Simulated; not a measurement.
# Zr3SiW: a trial structure relaxed, part 2 of 3

Aim: relax a trial structure of Zr3SiW and see where it ends.

DFT PBE, scalar-relativistic, plane waves, PAW.

## 5. Full relaxation

The end of the coarse run is made exact in the group found at a tolerance of 0.06 Å and reduced to its primitive cell.

input.yaml reads:

```yaml
crystal:
  lattice:
    - [3.5233419361, 2.0342024153, 2.9288748247]
    - [-3.5233419361, 2.0342024153, 2.9288748247]
    - [0.0, -4.0684048305, 2.9288748247]
  atoms:
    - { symbol: Zr, position: [0.0, 0.5, 0.5] }
    - { symbol: Zr, position: [0.5, 0.0, 0.5] }
    - { symbol: Zr, position: [0.5, 0.5, 0.0] }
    - { symbol: Si, position: [0.0, 0.0, 0.0] }
    - { symbol: W, position: [0.5, 0.5, 0.5] }
basis:
  ecutwfc: 420
kpoints:
  mp_grid: { grid: [6, 6, 6] }
hamiltonian:
  xc: pbe
scf:
  occupations: { method: gaussian, width: 0.1 }
output:
  forces: true
  stress: true
  eigenvalues: true
  write_density: true
  write_potential: true
  elf: true
  volumetric_format: npy
relax:
  adjacent_minimum: "off"
  f_tol: 0.01
  max_steps: 80
  cell: { stress_tol: 0.05 }
```

Started as:

```bash
$ dft run input.yaml --threads 1 --pin off --max-ram 2560MiB --backend cpu --events-out ev --progress --plain --runs-dir out
```

What it wrote:

```text
Warning: RAYON_NUM_THREADS=1 ignored (pool sized by the plan → 1); use --threads N
Engine: dft, x86_64-unknown-linux-gnu
Pseudopotentials: kind: paw
Pseudopotential: Zr, paw, valence charge 12, recommended cutoff 420 eV (normal), Zr.paw
Pseudopotential: Si, paw, valence charge 4, recommended cutoff 420 eV (normal), Si.paw
Pseudopotential: W, paw, valence charge 14, recommended cutoff 420 eV (normal), W.paw
Functional definition: PBE
  parameter kappa = 0.804
  parameter beta = 0.06672455060314922
  exchange = pbe_x(kappa = kappa, mu = beta*pi^2/3)
  correlation = pbe_c(beta = beta)
Crystal: 5 atoms, lattice volume = 125.951 Å³
Basis set: ecut = 420 eV, 2493 PW (Γ), exchange–correlation on 72×72×72 points (8 copies of the dense FFT grid, shifted against one another)
Bands: 33, of which v1, the nominal top of the filled ones, is band 27 counted from 1 (26 counted from 0)
Symmetry: 12 space group operations
Space group: R-3m (ITA 166), of the structure as read, at distance tolerance 5.0e-5 Å
k-points: 32 of 216
Non-local potential: Zr, projectors of the file, l = 0: 3, l = 1: 2, l = 2: 2, l = 3: 2
Non-local potential: Si, projectors of the file, l = 0: 2, l = 1: 2, l = 2: 2
Non-local potential: W, projectors of the file, l = 0: 3, l = 1: 2, l = 2: 2, l = 3: 1
PAW form: soft (Blöchl's): semilocal exchange-correlation on the pseudo side does not see the compensation charge
PAW one-centre angular grid: Zr, 590 points (default); XC on 64 Gauss nodes
PAW one-centre angular grid: Si, 110 points (default); XC on 64 Gauss nodes
PAW one-centre angular grid: W, 590 points (default); XC on 64 Gauss nodes
Initial density: superposition of atomic densities (neutral atoms: chi_scale 0, normalization atom), corrected by the library's trained network
Initial wavefunctions: pseudopotential atomic-orbital guess
Functional: x = pbe(κ = 0.804, μ = 0.2195149727645171), c = pbe(β = 0.06672455060314922)
SCF iter   1: F=—  HF=-23567.461580 eV  |F-HF|=—  |Δ(HF+E_count)|=         —  Δρ=7.00e-3  dr2=1.79e-1  ethr=1.77e-3  ⟨swp⟩=5.0  Hψ=4299  notcnv=0
preconditioner: auto → Kerker (q_TF=auto, 2.369 Å⁻¹)  [metal: Δε(μ)=0.005 eV  Ē_g=3.607 eV  σ=0.100 eV  W_gap=0.03  n_scr=26 (ndim 8)  ℏωp=15.5 eV  f_vac=0.000  D(μ)=10.47/eV (n_scr^D=122)]
SCF iter   2: F=—  HF=-23567.438071 eV  |F-HF|=—  |Δ(HF+E_count)|=   2.35e-2  Δρ=3.64e-3  dr2=4.90e-2  ethr=3.31e-4  ⟨swp⟩=1.0  Hψ=1312  notcnv=0
SCF iter   3: F=—  HF=-23567.430249 eV  |F-HF|=—  |Δ(HF+E_count)|=   7.82e-3  Δρ=5.32e-4  dr2=3.10e-4  ethr=9.07e-5  ⟨swp⟩=2.0  Hψ=1299  notcnv=0
SCF iter   4: F=—  HF=-23567.430234 eV  |F-HF|=—  |Δ(HF+E_count)|=   1.48e-5  Δρ=1.33e-4  dr2=2.67e-5  ethr=5.73e-7  ⟨swp⟩=2.0  Hψ=1855  notcnv=0
SCF iter   5: F=—  HF=-23567.430234 eV  |F-HF|=—  |Δ(HF+E_count)|=   3.31e-7  Δρ=4.23e-5  dr2=3.47e-6  ethr=4.95e-8  ⟨swp⟩=2.0  Hψ=1248  notcnv=0  defer=5
SCF iter   6: F=—  HF=-23567.430234 eV  |F-HF|=—  |Δ(HF+E_count)|=   5.86e-9  Δρ=1.24e-5  dr2=3.85e-7  ethr=6.42e-9  ⟨swp⟩=2.0  Hψ=1319  notcnv=0  defer=6
SCF iter   7: F=-23567.430234 eV  HF=-23567.430234 eV  |F-HF|=2.82e-9  |Δ(HF+E_count)|=  3.64e-11  Δρ=3.13e-6  dr2=1.23e-8  ethr=1.85e-10  ⟨swp⟩=11.3  Hψ=6856  notcnv=0
SCF 1 converged in 7 iterations: F = -23567.430234 eV  dr2 = 1.23e-8
relax step   1: F+E_penalty+E_count = -23567.43023406 eV  Δ(F+E_penalty+E_count) = +0.000e0 eV  max|allowed force component| = 4.223e-29 eV/Å  Δτ_max = 0.0000 Å  P = +0.179 GPa  Ω = 125.951 Å³  (7 SCF iters, dr2 threshold 1.00e-7 eV, accepted)
Crystal: 5 atoms, lattice volume = 126.355 Å³
Initial density: handed on by an earlier stage of this run
Initial wavefunctions: those handed on with the density
iter 1 solved again at ethr=1.04e-6 eV; its pass at ethr=3.10e-3 eV (dr2=5.61e-4 eV) is discarded
SCF iter   1: F=—  HF=-23567.430863 eV  |F-HF|=—  |Δ(HF+E_count)|=         —  Δρ=3.89e-4  dr2=5.03e-4  ethr=1.04e-6  ⟨swp⟩=2.0  Hψ=5257  notcnv=0
preconditioner: auto → Kerker (q_TF=auto, 2.368 Å⁻¹)  [metal: Δε(μ)=0.009 eV  Ē_g=3.618 eV  σ=0.100 eV  W_gap=0.05  n_scr=26 (ndim 8)  ℏωp=15.5 eV  f_vac=0.000  D(μ)=10.34/eV (n_scr^D=122)]
SCF iter   2: F=—  HF=-23567.430790 eV  |F-HF|=—  |Δ(HF+E_count)|=   7.34e-5  Δρ=1.99e-4  dr2=8.40e-5  ethr=9.31e-7  ⟨swp⟩=2.0  Hψ=1292  notcnv=0
SCF iter   3: F=—  HF=-23567.430769 eV  |F-HF|=—  |Δ(HF+E_count)|=   2.03e-5  Δρ=9.91e-5  dr2=3.33e-5  ethr=1.56e-7  ⟨swp⟩=2.0  Hψ=1376  notcnv=0
SCF iter   4: F=—  HF=-23567.430764 eV  |F-HF|=—  |Δ(HF+E_count)|=   5.06e-6  Δρ=2.53e-5  dr2=8.01e-7  ethr=6.17e-8  ⟨swp⟩=2.0  Hψ=1307  notcnv=0
SCF iter   5: F=-23567.430764 eV  HF=-23567.430764 eV  |F-HF|=4.55e-8  |Δ(HF+E_count)|=   1.52e-7  Δρ=6.82e-6  dr2=7.52e-8  ethr=5.09e-10  ⟨swp⟩=9.5  Hψ=7610  notcnv=0
SCF 2 converged in 5 iterations: F = -23567.430764 eV  dr2 = 7.52e-8
relax step   2: F+E_penalty+E_count = -23567.43076406 eV  Δ(F+E_penalty+E_count) = -5.300e-4 eV  max|allowed force component| = 3.197e-29 eV/Å  Δτ_max = 0.0000 Å  P = -0.070 GPa  Ω = 126.355 Å³  energy of the carried Pulay correction = -6.548e-5 eV  (5 SCF iters, dr2 threshold 2.75e-7 eV, accepted)
Crystal: 5 atoms, lattice volume = 126.735 Å³
Basis set: ecut = 420 eV, 2481 PW (Γ), exchange–correlation on 72×72×72 points (8 copies of the dense FFT grid, shifted against one another)
iter 1 solved again at ethr=4.34e-6 eV; its pass at ethr=3.10e-3 eV (dr2=2.34e-3 eV) is discarded
SCF iter   1: F=—  HF=-23567.432896 eV  |F-HF|=—  |Δ(HF+E_count)|=         —  Δρ=1.01e-3  dr2=2.10e-3  ethr=4.34e-6  ⟨swp⟩=2.0  Hψ=5326  notcnv=0
preconditioner: auto → Kerker (q_TF=auto, 2.367 Å⁻¹)  [metal: Δε(μ)=0.022 eV  Ē_g=3.609 eV  σ=0.100 eV  W_gap=0.12  n_scr=26 (ndim 8)  ℏωp=15.5 eV  f_vac=0.000  D(μ)=10.08/eV (n_scr^D=122)]
SCF iter   2: F=—  HF=-23567.432501 eV  |F-HF|=—  |Δ(HF+E_count)|=   3.95e-4  Δρ=5.35e-4  dr2=5.23e-4  ethr=3.89e-6  ⟨swp⟩=1.4  Hψ=1078  notcnv=0
SCF iter   3: F=—  HF=-23567.432394 eV  |F-HF|=—  |Δ(HF+E_count)|=   1.07e-4  Δρ=2.69e-4  dr2=2.20e-4  ethr=9.69e-7  ⟨swp⟩=2.0  Hψ=1357  notcnv=0
SCF iter   4: F=—  HF=-23567.432367 eV  |F-HF|=—  |Δ(HF+E_count)|=   2.73e-5  Δρ=6.19e-5  dr2=4.18e-6  ethr=4.08e-7  ⟨swp⟩=2.0  Hψ=1295  notcnv=0
SCF iter   5: F=—  HF=-23567.432362 eV  |F-HF|=—  |Δ(HF+E_count)|=   5.53e-6  Δρ=1.06e-5  dr2=1.99e-7  ethr=7.74e-9  ⟨swp⟩=2.1  Hψ=1414  notcnv=0
SCF iter   6: F=-23567.432362 eV  HF=-23567.432362 eV  |F-HF|=5.65e-9  |Δ(HF+E_count)|=   1.16e-9  Δρ=3.04e-6  dr2=1.64e-8  ethr=1.20e-10  ⟨swp⟩=9.3  Hψ=6785  notcnv=0
SCF 3 converged in 6 iterations: F = -23567.432362 eV  dr2 = 1.64e-8
relax step   3: F+E_penalty+E_count = -23567.43236163 eV  Δ(F+E_penalty+E_count) = -1.598e-3 eV  max|allowed force component| = 8.182e-29 eV/Å  Δτ_max = 0.0000 Å  P = -0.290 GPa  Ω = 126.735 Å³  energy of the carried Pulay correction = -1.253e-4 eV  (6 SCF iters, dr2 threshold 6.47e-8 eV, accepted)
[... from here on, the SCF cycles and remarks between the steps are left out ...]
relax step   4: F+E_penalty+E_count = -23567.43515275 eV  Δ(F+E_penalty+E_count) = -2.791e-3 eV  max|allowed force component| = 6.879e-29 eV/Å  Δτ_max = 0.0000 Å  P = -0.385 GPa  Ω = 126.921 Å³  energy of the carried Pulay correction = -1.532e-4 eV  (5 SCF iters, dr2 threshold 4.53e-7 eV, accepted)
relax step   5: F+E_penalty+E_count = -23567.43957979 eV  Δ(F+E_penalty+E_count) = -4.427e-3 eV  max|allowed force component| = 8.655e-29 eV/Å  Δτ_max = 0.0000 Å  P = -0.482 GPa  Ω = 127.124 Å³  energy of the carried Pulay correction = -1.830e-4 eV  (5 SCF iters, dr2 threshold 5.00e-7 eV, accepted)
relax step   6: F+E_penalty+E_count = -23567.44501864 eV  Δ(F+E_penalty+E_count) = -5.439e-3 eV  max|allowed force component| = 1.478e-29 eV/Å  Δτ_max = 0.0000 Å  P = -0.537 GPa  Ω = 127.262 Å³  energy of the carried Pulay correction = -2.020e-4 eV  (6 SCF iters, dr2 threshold 5.00e-7 eV, accepted)
relax step   7: F+E_penalty+E_count = -23567.45816012 eV  Δ(F+E_penalty+E_count) = -1.314e-2 eV  max|allowed force component| = 1.043e-28 eV/Å  Δτ_max = 0.0000 Å  P = +0.028 GPa  Ω = 126.474 Å³  energy of the carried Pulay correction = -6.050e-5 eV  (6 SCF iters, dr2 threshold 5.00e-7 eV, accepted)
relax step   8: F+E_penalty+E_count = -23567.45965454 eV  Δ(F+E_penalty+E_count) = -1.494e-3 eV  max|allowed force component| = 1.007e-28 eV/Å  Δτ_max = 0.0000 Å  P = -0.047 GPa  Ω = 126.587 Å³  energy of the carried Pulay correction = -7.490e-5 eV  (7 SCF iters, dr2 threshold 2.99e-8 eV, accepted)
relax step   9: F+E_penalty+E_count = -23567.46451979 eV  Δ(F+E_penalty+E_count) = -4.865e-3 eV  max|allowed force component| = 2.060e-29 eV/Å  Δτ_max = 0.0000 Å  P = -0.052 GPa  Ω = 126.498 Å³  energy of the carried Pulay correction = -5.459e-5 eV  (6 SCF iters, dr2 threshold 2.77e-8 eV, accepted)
relax step  10: F+E_penalty+E_count = -23567.49254153 eV  Δ(F+E_penalty+E_count) = -2.802e-2 eV  max|allowed force component| = 8.070e-29 eV/Å  Δτ_max = 0.0000 Å  P = +0.127 GPa  Ω = 125.880 Å³  energy of the carried Pulay correction = +6.003e-5 eV  (7 SCF iters, dr2 threshold 2.43e-7 eV, accepted)
relax step  11: F+E_penalty+E_count = -23567.50621385 eV  Δ(F+E_penalty+E_count) = -1.367e-2 eV  max|allowed force component| = 1.349e-29 eV/Å  Δτ_max = 0.0000 Å  P = +0.411 GPa  Ω = 125.161 Å³  energy of the carried Pulay correction = +1.919e-4 eV  (6 SCF iters, dr2 threshold 5.00e-7 eV, accepted)
relax step  12: F+E_penalty+E_count = -23567.50634294 eV  Δ(F+E_penalty+E_count) = -1.291e-4 eV  max|allowed force component| = 1.680e-29 eV/Å  Δτ_max = 0.0000 Å  P = -0.139 GPa  Ω = 125.929 Å³  energy of the carried Pulay correction = +6.912e-5 eV  (6 SCF iters, dr2 threshold 5.00e-7 eV, accepted)
relax step  13: F+E_penalty+E_count = -23567.50704088 eV  Δ(F+E_penalty+E_count) = -6.979e-4 eV  max|allowed force component| = 8.416e-29 eV/Å  Δτ_max = 0.0000 Å  P = -0.036 GPa  Ω = 125.822 Å³  energy of the carried Pulay correction = +8.467e-5 eV  (6 SCF iters, dr2 threshold 2.56e-7 eV, accepted)
relax step  14: F+E_penalty+E_count = -23567.53063745 eV  Δ(F+E_penalty+E_count) = -2.360e-2 eV  max|allowed force component| = 2.353e-29 eV/Å  Δτ_max = 0.0000 Å  P = +0.210 GPa  Ω = 125.822 Å³  stress off target by 6.94e-1 GPa  SCF on the basis re-selected at this cell (its energy is not comparable with the rows above)  (6 SCF iters)
relax step  15: F+E_penalty+E_count = -23567.53640855 eV  Δ(F+E_penalty+E_count) = -5.771e-3 eV  max|allowed force component| = 4.053e-29 eV/Å  Δτ_max = 0.0000 Å  P = +0.104 GPa  Ω = 126.012 Å³  energy of the carried Pulay correction = -4.664e-5 eV  (6 SCF iters, dr2 threshold 5.00e-7 eV, accepted)
relax step  16: F+E_penalty+E_count = -23567.53764787 eV  Δ(F+E_penalty+E_count) = -1.239e-3 eV  max|allowed force component| = 3.240e-29 eV/Å  Δτ_max = 0.0000 Å  P = +0.023 GPa  Ω = 126.170 Å³  energy of the carried Pulay correction = -8.121e-5 eV  (6 SCF iters, dr2 threshold 2.65e-7 eV, accepted)
relax step  17: F+E_penalty+E_count = -23567.53766649 eV  Δ(F+E_penalty+E_count) = -1.862e-5 eV  max|allowed force component| = 8.073e-29 eV/Å  Δτ_max = 0.0000 Å  P = -0.011 GPa  Ω = 126.231 Å³  energy of the carried Pulay correction = -9.220e-5 eV  (6 SCF iters, dr2 threshold 7.96e-9 eV, accepted)
iter 1 solved again at ethr=5.61e-8 eV; its pass at ethr=3.10e-3 eV (dr2=3.03e-5 eV) is discarded
SCF iter   1: F=—  HF=-23567.537769 eV  |F-HF|=—  |Δ(HF+E_count)|=         —  Δρ=5.84e-5  dr2=2.23e-7  ethr=5.61e-8  ⟨swp⟩=3.4  Hψ=7575  notcnv=0
preconditioner: auto → Kerker (q_TF=auto, 2.368 Å⁻¹)  [metal: Δε(μ)=0.042 eV  Ē_g=3.542 eV  σ=0.100 eV  W_gap=0.23  n_scr=20 (ndim 8)  ℏωp=15.5 eV  f_vac=0.000  D(μ)=4.81/eV (n_scr^D=50)]
SCF iter   2: F=—  HF=-23567.537792 eV  |F-HF|=—  |Δ(HF+E_count)|=   2.34e-5  Δρ=2.98e-5  dr2=5.74e-8  ethr=4.13e-10  ⟨swp⟩=2.3  Hψ=1555  notcnv=0
SCF iter   3: F=—  HF=-23567.537798 eV  |F-HF|=—  |Δ(HF+E_count)|=   5.49e-6  Δρ=9.59e-7  dr2=4.82e-10  ethr=1.06e-10  ⟨swp⟩=2.1  Hψ=1692  notcnv=0
iter 4 did not close the SCF: its close was put off for the readings that it lacked (scf_convergence_deferred on its scf_iter line)
SCF iter   4: F=-23567.537798 eV  HF=-23567.537798 eV  |F-HF|=2.55e-11  |Δ(HF+E_count)|=   1.16e-9  Δρ=2.42e-7  dr2=4.36e-11  ethr=1.00e-12  ⟨swp⟩=2.1  Hψ=1720  notcnv=0
iter 5 did not close the SCF: its close was put off for the readings that it lacked (scf_convergence_deferred on its scf_iter line)
SCF iter   5: F=-23567.537798 eV  HF=-23567.537798 eV  |F-HF|=7.28e-12  |Δ(HF+E_count)|=  4.00e-11  Δρ=3.74e-8  dr2=4.06e-12  ethr=1.00e-12  ⟨swp⟩=1.0  Hψ=1056  notcnv=0
iter 6 did not close the SCF: its close was put off for the readings that it lacked (scf_convergence_deferred on its scf_iter line)
SCF iter   6: F=-23567.537798 eV  HF=-23567.537798 eV  |F-HF|=0.00e0  |Δ(HF+E_count)|=  1.09e-11  Δρ=1.47e-8  dr2=6.70e-13  ethr=1.00e-12  ⟨swp⟩=1.0  Hψ=1056  notcnv=0
iter 7 did not close the SCF: its close was put off for the readings that it lacked (scf_convergence_deferred on its scf_iter line)
SCF iter   7: F=-23567.537798 eV  HF=-23567.537798 eV  |F-HF|=7.28e-12  |Δ(HF+E_count)|=  1.09e-11  Δρ=3.21e-9  dr2=1.93e-14  ethr=1.00e-12  ⟨swp⟩=1.0  Hψ=1056  notcnv=0
SCF iter   8: F=-23567.537798 eV  HF=-23567.537798 eV  |F-HF|=3.64e-12  |Δ(HF+E_count)|=  1.09e-11  Δρ=1.06e-9  dr2=2.27e-15  ethr=1.00e-12  ⟨swp⟩=3.1  Hψ=3423  notcnv=0
SCF 18 converged in 8 iterations: F = -23567.537798 eV  dr2 = 2.27e-15
relax step  18: F+E_penalty+E_count = -23567.53779773 eV  Δ(F+E_penalty+E_count) = -1.312e-4 eV  max|allowed force component| = 1.043e-28 eV/Å  Δτ_max = 0.0000 Å  P = -0.011 GPa  Ω = 126.231 Å³  stress off target by 1.35e-2 GPa  SCF on the basis re-selected at this cell (its energy is not comparable with the rows above)  (8 SCF iters)
basis re-selected at this cell: Δ(F+E_penalty+E_count) = -1.312e-4 eV, ΔP = -0.000 GPa vs the last step (what re-selecting the basis moved, of the pressure what is left beyond the Pulay correction that the steps carried, after the strain that the cell walked since its last selection, with what the two solves' SCF thresholds leave and, on support functions, any second-order correction that the steps lacked; it is no measure of the basis error at this ecutwfc). This SCF's stress stands 1.35e-2 GPa from its target on what of the cell is left free (relax.cell.stress_tol is 5.00e-2 GPa) and its largest allowed force component is 1.04e-28 eV/Å (relax.f_tol is 1.00e-2 eV/Å): within both
SCF converged after 8 iterations
Free energy (F): -23567.537798 eV
Harris-Foulkes:  -23567.537798 eV  (|F-HF|=3.64e-12)
Internal energy: -23567.513742 eV  (E = F + TS)
E sigma→0 (E₀):  -23567.525770 eV
Entropy (-TS):   -0.024056 eV (-4.811 meV/atom)
Fermi energy:    10.900552 eV
--- Per-component energies (eV) ---
  E_band       = -610.934958
  E_kinetic    = 1487.668209
  E_local      = -4229.030544  (includes V_loc(G=0)·N_el)
  E_nonlocal   = 274.895708
  E_hartree    = 1539.461484
  E_xc         = -802.853202
  E_vxc        = -852.928226  (∫ρ·V_xc dr)
  E_paw        = -17939.018651  (= ΣΔE_a)
  E_vpaw       = -370.463092  (= ΣTr[D̂ρ^β])
  E_aug_tail   = 0.000019  (compensation charges beyond the density's cutoff)
  E_ewald      = -3898.636764
  E_smearing   = -0.024056  (= −TS)
  E_closure    = -0.000000  (closes the sum)
  Σ components = -23567.537798   (vs F -23567.537798, Δ=0.00e0)
--- Forces (eV/Å), atoms counted from 1 ---
  atom   1  Zr     0.00000000    -0.00000000     0.00000000
  atom   2  Zr    -0.00000000     0.00000000     0.00000000
  atom   3  Zr    -0.00000000     0.00000000     0.00000000
  atom   4  Si     0.00000000     0.00000000     0.00000000
  atom   5  W     -0.00000000     0.00000000     0.00000000
  max |Σ_I F_I| component: 1.51e-28 eV/Å
--- Stress (GPa, compression-positive) ---
       -0.013497       0.000000      -0.000000
        0.000000      -0.013497       0.000000
       -0.000000       0.000000      -0.006336
  P = ⅓ Tr σ = -0.0111 GPa (-0.111 kbar)
--- Band table (eV; the first three rows and the last of 32) ---
  k-point 0: bands = ["-62.0513", "-37.9306", "-37.8405", "-37.8405", "-26.6680", "-26.5099", "-26.5099", "-16.3243", "-16.1133", "-16.1133", "-15.9503", "-15.9469", "-15.9469", "-15.7284", "-15.5739", "-15.5739", "3.2777", "5.9345", "7.6392", "7.6392", "7.8243", "8.4584", "8.4584", "9.6752", "9.9510", "9.9510", "10.1957", "10.1957", "11.0906", "12.9744", "13.3947", "13.3947", "14.1462"]
  k-point 1: bands = ["-62.0512", "-37.9260", "-37.8474", "-37.8405", "-26.6591", "-26.5098", "-26.5007", "-16.2949", "-16.1085", "-16.0877", "-15.9755", "-15.9495", "-15.9471", "-15.7484", "-15.6366", "-15.5829", "3.4229", "6.0992", "7.7201", "7.7731", "7.8188", "8.4963", "8.6346", "9.2715", "9.7990", "9.8350", "10.3832", "10.4758", "11.5443", "13.1000", "13.2168", "13.3820", "13.5246"]
  k-point 2: bands = ["-62.0512", "-37.9132", "-37.8647", "-37.8405", "-26.6440", "-26.5095", "-26.4792", "-16.2281", "-16.0807", "-16.0322", "-16.0186", "-15.9520", "-15.9469", "-15.8109", "-15.7841", "-15.5969", "3.7699", "6.2564", "7.5949", "7.9419", "8.0462", "8.5531", "8.8035", "9.4593", "9.9956", "10.0212", "10.7824", "10.9640", "11.8665", "11.9485", "12.1153", "12.7835", "12.9682"]
  k-point 31: bands = ["-62.0510", "-37.9436", "-37.8466", "-37.8466", "-26.5558", "-26.4563", "-26.4563", "-16.4654", "-16.1449", "-16.1449", "-16.1399", "-16.0178", "-16.0178", "-15.7201", "-15.6202", "-15.6202", "3.8694", "8.0824", "8.2317", "9.0750", "9.0750", "9.2723", "9.2723", "10.3511", "10.6246", "10.7566", "10.7566", "11.4346", "11.4346", "11.8281", "11.8281", "11.9216", "12.7897"]
--- Relaxed structure (16 steps of the walk, 16 accepted, 2 SCFs on fresh bases) ---
  F+E_penalty+E_count = -23567.53779773 eV   max|allowed force component| = 1.043e-28 eV/Å   (the final SCF, on the basis selected at the relaxed cell)
  cell:  # Å, volume = 126.2307 Å³
    - [3.138662128888506, 1.812107425030112, 3.6990073340386793]
    - [-3.138662128888506, 1.812107425030112, 3.6990073340386793]
    - [1.9292693956076562e-33, -3.624214849997078, 3.699007334069615]
  atoms:
    - { symbol: Zr, position: [0.0, 0.5, 0.5] }
    - { symbol: Zr, position: [0.5, 0.0, 0.5] }
    - { symbol: Zr, position: [0.5000000000000001, 0.5000000000000001, 0.0] }
    - { symbol: Si, position: [4.308976097626566e-35, 2.5872647535212946e-35, 5.45539224202993e-35] }
    - { symbol: W, position: [0.5000000000000001, 0.5000000000000001, 0.5] }
```

Run time: 74 s. Hardware: 1 thread of Intel Xeon 6975P-C (Granite Rapids), shared host; peak memory 0.5 GiB.

Relaxation path:

| step | energy from step 1 (eV/cell) | largest force component (eV/Å) | pressure (GPa) | volume (Å³) |
| --- | --- | --- | --- | --- |
| 1 | 0.0000 | 0.0000 | 0.18 | 125.95 |
| 2 | -0.0005 | 0.0000 | -0.07 | 126.36 |
| 3 | -0.0021 | 0.0000 | -0.29 | 126.74 |
| 4 | -0.0049 | 0.0000 | -0.38 | 126.92 |
| 5 | -0.0093 | 0.0000 | -0.48 | 127.12 |
| 6 | -0.0148 | 0.0000 | -0.54 | 127.26 |
| 7 | -0.0279 | 0.0000 | 0.03 | 126.47 |
| 8 | -0.0294 | 0.0000 | -0.05 | 126.59 |
| 9 | -0.0343 | 0.0000 | -0.05 | 126.50 |
| 10 | -0.0623 | 0.0000 | 0.13 | 125.88 |
| 11 | -0.0760 | 0.0000 | 0.41 | 125.16 |
| 12 | -0.0761 | 0.0000 | -0.14 | 125.93 |
| 13 | -0.0768 | 0.0000 | -0.04 | 125.82 |
| 14 | -0.1004 | 0.0000 | 0.21 | 125.82 |
| 15 | -0.1062 | 0.0000 | 0.10 | 126.01 |
| 16 | -0.1074 | 0.0000 | 0.02 | 126.17 |
| 17 | -0.1074 | 0.0000 | -0.01 | 126.23 |
| 18 | -0.1076 | 0.0000 | -0.01 | 126.23 |

Step 1 is the start. Steps 14, 18 each repeat the geometry before them on a plane-wave basis chosen anew, so the energy can jump there without any move.

Lengths and angles in the start's conventional setting:

|  | before | after | change |
| --- | --- | --- | --- |
| a (Å) | 7.047 | 6.277 | -10.9 % |
| b (Å) | 7.047 | 6.277 | -10.9 % |
| c (Å) | 8.787 | 11.097 | +26.3 % |
| volume (Å³/atom) | 25.19 | 25.25 | +0.2 % |
| shortest distance (Å) | 2.507 | 2.589 | +3.3 % |
| space group (0.01 Å) | R-3m | R-3m | same |

Forces and stress were held to the start's 12 operations: a distortion of lower symmetry was not tested.

The maps below are laid out on this run's own conventional cell (a, b, c = 6.277, 6.277, 11.097 Å).

Density in a lattice plane of the grid's cell (edges 6.28 and 11.10 Å, at 0.000 of the third edge), which holds Zr and Si and W.

Values in e/Å³, 12 rows by 6 columns:
```
0.24 0.14 0.12 0.92 0.12 0.14
0.06 0.05 0.08 0.12 0.08 0.05
0.11 0.12 0.12 0.12 0.12 0.12
0.24 0.51 0.43 0.15 0.43 0.51
1.12 0.36 0.12 0.08 0.12 0.36
3.63 0.60 0.08 0.04 0.08 0.60
1.12 0.36 0.12 0.08 0.12 0.36
0.24 0.51 0.43 0.15 0.43 0.51
0.11 0.12 0.12 0.12 0.12 0.12
0.06 0.05 0.08 0.12 0.08 0.05
0.24 0.14 0.12 0.92 0.12 0.14
0.04 0.33 0.49 2.72 0.49 0.33
```
Columns run along the first of these edges and rows up along the second, over one cell in 6 and 12 even steps from the bottom left corner. Atoms in the plane (fractional): Zr at (0.50, 0.00), Si at (0.00, 0.00), W at (1.00, 0.50).

ELF in the same plane.

Ten even steps from '0' (0.00) to '9' (0.84):
```
57971389831797
66542113112456
32223333333222
43211344431123
64100134310014
64244124214424
64255124215524
33321024201233
77343122213437
07434322234347
77343122213437
33321024201233
64255124215524
64244124214424
64100134310014
43211344431123
32223333333222
66542113112456
57971389831797
86981680861896
```
Columns run along the first of these edges and rows up along the second, over one cell in 14 and 20 even steps from the bottom left corner. Atoms in the plane (fractional): Zr at (0.50, 0.00), Si at (0.00, 0.00), W at (1.00, 0.50).

Both are smooth fields of the valence electrons: close to the nuclei they are not physical.

Outside the cores ELF peaks at 0.86 beside Si, off the lines to its neighbours, 1.0 Å from Si; 0.86 in the shell around Si, 1.0 Å from Si; 0.57 between the atoms, 2.0 Å from Zr.

[end of part 2 of 3]
